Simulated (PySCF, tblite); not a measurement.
# C₄H₁₀OSeSi: geometry, infrared bands and NMR shifts

Aim: predict the infrared bands and NMR shifts of C₄H₁₀OSeSi (`C=CO[C@H](C)[SiH2][SeH]`).

Computed with tblite 0.8.0 and PySCF 2.14.0, with density-fitted response routines of our own, on a single molecule in the gas phase. Atoms count from 0, in the outputs and in this text.

### Step 1. The molecule as given

17 atoms, charge 0, multiplicity 1; geometry from: force field or distance geometry start.

Bonds of the start (Å): C0–C1 1.32, C1–O2 1.39, O2–C3 1.41, C3–C4 1.52, C3–Si5 1.89, Si5–Se6 2.28, C0–H7 1.08, C0–H8 1.08, C1–H9 1.09, C3–H10 1.11, C4–H11 1.11, C4–H12 1.12, C4–H13 1.12, Si5–H14 1.48, Si5–H15 1.47, Se6–H16 1.53.

### Step 2. Relaxing the molecule with GFN2-xTB

Job settings and geometry (Å):

```
{"job": {"kind": "relax", "xc": "GFN2-xTB", "basis": "xTB"}, "charge": 0, "multiplicity": 1}
C      1.396200     2.305900    -1.209300
C      1.299300     1.107700    -0.672300
O      0.134100     0.361800    -0.774400
C     -0.027000    -0.916900    -0.199500
C     -1.257700    -1.605000    -0.774700
Si    -0.204000    -0.776700     1.675400
Se    -1.906600     0.649300     2.188100
H      0.552200     2.732900    -1.740400
H      2.304900     2.880900    -1.119100
H      2.150500     0.696400    -0.123000
H      0.862400    -1.550300    -0.420600
H     -1.388600    -2.621100    -0.346300
H     -2.174100    -1.000000    -0.572900
H     -1.129600    -1.706700    -1.883800
H      1.048800    -0.238600     2.242900
H     -0.470800    -2.100400     2.266900
H     -1.197200     1.792800     1.453100
```

Launch:

```
> OMP_NUM_THREADS=1 python probes_run.py task.json out
```

The driver reads the jobs from task.json and runs them one after another.

**Question.** This job is followed by: GFN2-xTB harmonic vibrations, gas phase; GIAO PBE0/pcSseg-1 NMR shielding, non-relativistic, gas phase. What will the session give for the following? strongest single infrared mode (GFN2-xTB); zero-point energy (GFN2-xTB); ¹³C shifts against TMS (PBE0/pcSseg-1); ¹H shifts against TMS (PBE0/pcSseg-1, means over atoms taken as alike); ¹⁷O shifts against H2O (PBE0/pcSseg-1); ²⁹Si shifts against TMS (PBE0/pcSseg-1); ⁷⁷Se shifts against Me2Se (PBE0/pcSseg-1); surface potential, least and greatest.

The runs gave:

| quantity | value |
| --- | --- |
| strongest single infrared mode (GFN2-xTB) | 726 cm⁻¹, 386 km/mol |
| zero-point energy (GFN2-xTB) | 77.9 kcal/mol |
| ¹³C shifts against TMS (PBE0/pcSseg-1) | 158.8, 95.9, 70.3, 20.1 ppm |
| ¹H shifts against TMS (PBE0/pcSseg-1, means over atoms taken as alike) | 6.20, 5.07, 4.68, 4.64, 4.32, 3.71, 1.50, 1.18 ppm |
| ¹⁷O shifts against H2O (PBE0/pcSseg-1) | 132.2 ppm |
| ²⁹Si shifts against TMS (PBE0/pcSseg-1) | -26.6 ppm |
| ⁷⁷Se shifts against Me2Se (PBE0/pcSseg-1) | -659 ppm |
| surface potential, least and greatest | -0.97 V and 1.24 V |

In words: The optimisation took 99 steps and gained 0.334 eV; among the close pairs (by a distance rule), Se6–H16 changed most, from 1.533 to 1.434 Å. All 45 modes are real, so the xTB geometry is a minimum. The strongest single mode, at 726 cm⁻¹, has its largest shares on Si5, H14, H15 and C3 (the list is cut at 4 atoms). GFN2-xTB is a fitted tight-binding method: band positions and strengths are rough. Its intensities can rank the bands wrongly. The most deshielded carbon is C1 (alkene carbon bearing oxygen), at 158.8 ppm: an sp2 carbon further deshielded by the attached heteroatom. H9 (hydrogen on an alkene carbon bearing oxygen) lies farthest downfield among hydrogen, at 6.20 ppm; olefinic region. At PBE0/pcSseg-1: The largest span, 622 ppm, is at Se6, where the paramagnetic term is -586 ppm. Spin-orbit coupling is left out, which matters for shieldings and couplings at and beside the heavy atoms.

Wall time with 17 atoms in the input: PBE0/pcSseg-1 NMR shielding in PySCF, 86 s, on one thread of Arm Neoverse N1. Time covers all that its run computed. The hosts were shared with other jobs.
